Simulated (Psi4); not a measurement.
# TlI (thallium iodide), step by step

Wanted: a geometry optimisation (PBEh-3c/def2-mSVP), then the harmonic vibrations of TlI (thallium iodide). 

The results are computed with Psi4 1.11.

## Step 1: The structure to begin with

The species is TlI (2 atoms), meant as a singlet with charge 0. SMILES: `[I][Tl]`. Geometry: a GFN2-xTB relaxation, a rough one for these elements and not checked as a minimum. The run starts from this shape.

Bond lengths: I1–Tl2 2.824 Å.

## Step 2: A structure relaxation at PBEh-3c/def2-mSVP (density fitting, core potential) (run 1)

Input file calc.inp:

```
memory 1600 MB

molecule {
  0 1
  I
  Tl 1 r2

  r2 = 2.82406
}

set {
  reference    rks
  geom_maxiter 60
}

energy_value, wavefunction = optimize("pbeh-3c", return_wfn=True)
print_variables()
```

Run with:

```sh
$ psi4 -i calc.inp -o calc.out -n 1
```

calc.out:

```text
[...]
    !!!  WARNING: ECP capability is in beta. Please check occupations closely.  !!!
[...]
  Running in c2v symmetry.
[...]
  Nuclear repulsion =   98.375401231471741
[...]
  Multiplicity = 1
[...]
  Nalpha       = 23
  Nbeta        = 23
[...]
    Number of basis functions: 52
[...]
   @DF-RKS iter   1:  -470.11334703780409   -3.85115e+00   1.91375e-02 ADIIS/DIIS
[...]
    !!!  WARNING: ECP capability is in beta. Please check occupations closely.  !!!
[...]
   @DF-RKS iter   7:  -470.34750803308594   -1.13687e-12   8.00482e-09 DIIS
[...]
    Orbital Energies [Eh]
    ---------------------
    Doubly Occupied:
       1A1    -7.048010     2A1    -5.218832     3A1    -5.023243
       1B2    -5.018959     1B1    -5.018959     2B1    -3.152728
       2B2    -3.152728     4A1    -3.147056     5A1    -1.977977
       3B1    -1.976404     3B2    -1.976404     1A2    -1.972536
       6A1    -1.972495     7A1    -0.746918     8A1    -0.735507
       2A2    -0.735505     4B2    -0.730551     4B1    -0.730551
       9A1    -0.699921    10A1    -0.450967     5B1    -0.282128
       5B2    -0.282128    11A1    -0.280523
[...]
  @DF-RKS Final Energy:  -470.34750803308594
   => Energetics <=
    Nuclear Repulsion Energy =             97.4147405215044273
    One-Electron Energy =               -1015.1643328623948719
    Two-Electron Energy =                 469.9066936674877297
    DFT Exchange-Correlation Energy =     -22.5045134365752730
    Empirical Dispersion Energy =          -0.0000959231079425
    VV10 Nonlocal Energy =                  0.0000000000000000
    Total Energy =                       -470.3475080330859441
[...]
 Multipole Moments:
 ------------------------------------------------------------------------------------
     Multipole            Electronic (a.u.)      Nuclear  (a.u.)        Total (a.u.)
 ------------------------------------------------------------------------------------
 L = 1.  Multiply by 2.5417464519 to convert [e a0] to [Debye]
 Dipole X            :          0.0000000            0.0000000            0.0000000
 Dipole Y            :          0.0000000            0.0000000            0.0000000
 Dipole Z            :         41.8119878          -39.9372620            1.8747258
 Magnitude           :                                                    1.8747258
[...]
  -Total Gradient:
     Atom            X                  Y                   Z
    ------   -----------------  -----------------  -----------------
       1        0.000000000000    -0.000000000000    -0.000190182630
       2        0.000000000000     0.000000000000    -0.000036600285
[...]
    Final optimized geometry and variables:
    Molecular point group: c2v
    Full point group: C_inf_v
    Geometry (in Angstrom), charge = 0, multiplicity = 1:
    I
    TL            1          r2
    r2        =    2.8519096198
  Variable Map:
  ----------------------------------------------------------------------------
  "CURRENT ENERGY"                      =>    -470.347508033086
  "CURRENT REFERENCE ENERGY"            =>    -470.347508033086
  "DD SOLVATION ENERGY"                 =>       0.000000000000
  "DFT FUNCTIONAL TOTAL ENERGY"         =>    -470.347412109978
[...]
```

On the terminal:

```text
Optimizer: Optimization complete!
```

Wall time 12 s (1 thread of Intel Xeon Platinum 8488C (Sapphire Rapids), shared host); peak memory 0.31 GiB.

Steps, from the record of the run:

| step | energy from the first frame kept (eV) | largest force (eV/Å) |
| --- | --- | --- |
| 0 | 0.0000 | 0.1969 |
| 1 | -0.0023 | 0.0850 |
| 2 | -0.0027 | 0.0098 |

After the run. Bond lengths: I1–Tl2 2.852 Å.

## Step 3: Vibrational wavenumbers at PBEh-3c/def2-mSVP (density fitting, core potential) (run 2)

Input file calc.py:

```python
import psi4

psi4.set_memory('1600 MB')
psi4.set_num_threads(1)
psi4.set_output_file('itl.out', False)

geom = psi4.geometry("""
0 1
I      0.000000     0.000000    -0.017200
Tl     0.000000     0.000000     2.834709
symmetry c1
""")

psi4.set_options(dict(t=600.0, rotational_symmetry_number=1))

energy_value, wavefunction = psi4.frequencies("PBEH-3C", return_wfn=True)
print('E =', round(energy_value, 9))
print('wavenumbers / cm^-1:', wavefunction.frequencies().np.round(1))
for k in ('ZPVE', 'ENTHALPY', 'GIBBS FREE ENERGY'):
    print(f'{k}: {psi4.variable(k):.8f} Eh')
```

Run with:

```sh
$ python calc.py
```

itl.out:

```text
[...]
    !!!  WARNING: ECP capability is in beta. Please check occupations closely.  !!!
[...]
  Running in c1 symmetry.
[...]
  Nuclear repulsion =   97.414761691817660
[...]
  Multiplicity = 1
[...]
  Nalpha       = 23
  Nbeta        = 23
[...]
    Number of basis functions: 52
[...]
   @DF-RKS iter   1:  -470.10760344522362   -3.86743e+00   1.10054e-02 ADIIS/DIIS
[...]
   @DF-RKS iter  11:  -470.34750801871672   -3.24007e-12   1.32078e-09 DIIS
[...]
    Orbital Energies [Eh]
    ---------------------
    Doubly Occupied:
       1A     -7.048030     2A     -5.218816     3A     -5.023263
       4A     -5.018979     5A     -5.018979     6A     -3.152713
       7A     -3.152713     8A     -3.147041     9A     -1.977997
      10A     -1.976424    11A     -1.976424    12A     -1.972556
      13A     -1.972515    14A     -0.746933    15A     -0.735491
      16A     -0.735490    17A     -0.730537    18A     -0.730537
      19A     -0.699924    20A     -0.450967    21A     -0.282150
      22A     -0.282150    23A     -0.280526
[...]
  @DF-RKS Final Energy:  -470.34750801871672
   => Energetics <=
    Nuclear Repulsion Energy =             97.4249712577015288
    One-Electron Energy =               -1015.1845188597777678
    Two-Electron Energy =                 469.9166713827059993
    DFT Exchange-Correlation Energy =     -22.5045361793451626
    Empirical Dispersion Energy =          -0.0000956200012879
    VV10 Nonlocal Energy =                  0.0000000000000000
    Total Energy =                       -470.3475080187167237
[...]
 Multipole Moments:
 ------------------------------------------------------------------------------------
     Multipole            Electronic (a.u.)      Nuclear  (a.u.)        Total (a.u.)
 ------------------------------------------------------------------------------------
 L = 1.  Multiply by 2.5417464519 to convert [e a0] to [Debye]
 Dipole X            :          0.0000000            0.0000000            0.0000000
 Dipole Y            :         -0.0000000            0.0000000           -0.0000000
 Dipole Z            :         41.8069558          -39.9330681            1.8738876
 Magnitude           :                                                    1.8738876
[...]
  -Total Gradient:
     Atom            X                  Y                   Z
    ------   -----------------  -----------------  -----------------
       1       -0.000000000109     0.000000000003    -0.000151415022
       2        0.000000000109    -0.000000000003    -0.000075468854
[...]
  ==> Harmonic Vibrational Analysis <==
[...]
  Freq [cm^-1]                 152.0206
[...]
  IR activ [km/mol]            27.2968
[...]
  Total E_0, Enthalpy at 0 [K]                                                         -470.34716170 [Eh]
[...]
  Total H, Enthalpy at  600.00 [K]                                                     -470.33893665 [Eh]
[...]
  Total G, Gibbs energy at  600.00 [K]                                                 -470.40774848 [Eh]
[...]
```

On the terminal:

```text
Warning: used thermodynamics relations inappropriate for low-frequency modes: ['152.0206']
E = -470.347508033
wavenumbers / cm^-1: [152.]
ZPVE: 0.00034633 Eh
ENTHALPY: -470.33893665 Eh
GIBBS FREE ENERGY: -470.40774848 Eh
```

Run time: 23 s. Hardware: 1 thread of Intel Xeon Platinum 8488C (Sapphire Rapids), shared host; peak memory 0.3 GiB.

## Step 4: Summary of results

```
                                                                        quantity             value
                               run 1, PBEh-3c/def2-mSVP: total energy at the end     -470.34751 Eh
                                         run 1, PBEh-3c/def2-mSVP: dipole moment            4.77 D
                                           run 1, PBEh-3c/def2-mSVP: HOMO energy          -7.63 eV
                                           run 1, PBEh-3c/def2-mSVP: LUMO energy          -1.63 eV
                                         run 1, PBEh-3c/def2-mSVP: HOMO–LUMO gap           6.01 eV
                                           run 1, PBEh-3c/def2-mSVP: bond length           2.852 Å
                                   run 2, PBEh-3c/def2-mSVP: harmonic wavenumber          152 cm⁻¹
                                     run 2, PBEh-3c/def2-mSVP: zero-point energy        0.9 kJ/mol
run 2, PBEh-3c/def2-mSVP: ideal-gas entropy at 600 K (symmetry number 1 as used)  72.0 cal/(mol K)
```

**Reading.** The optimisation (run 1, PBEh-3c/def2-mSVP) took 3 steps and changed the energy by -0.003 eV. The one mode (run 2, PBEh-3c/def2-mSVP) is real, so the shape is a minimum at this level.
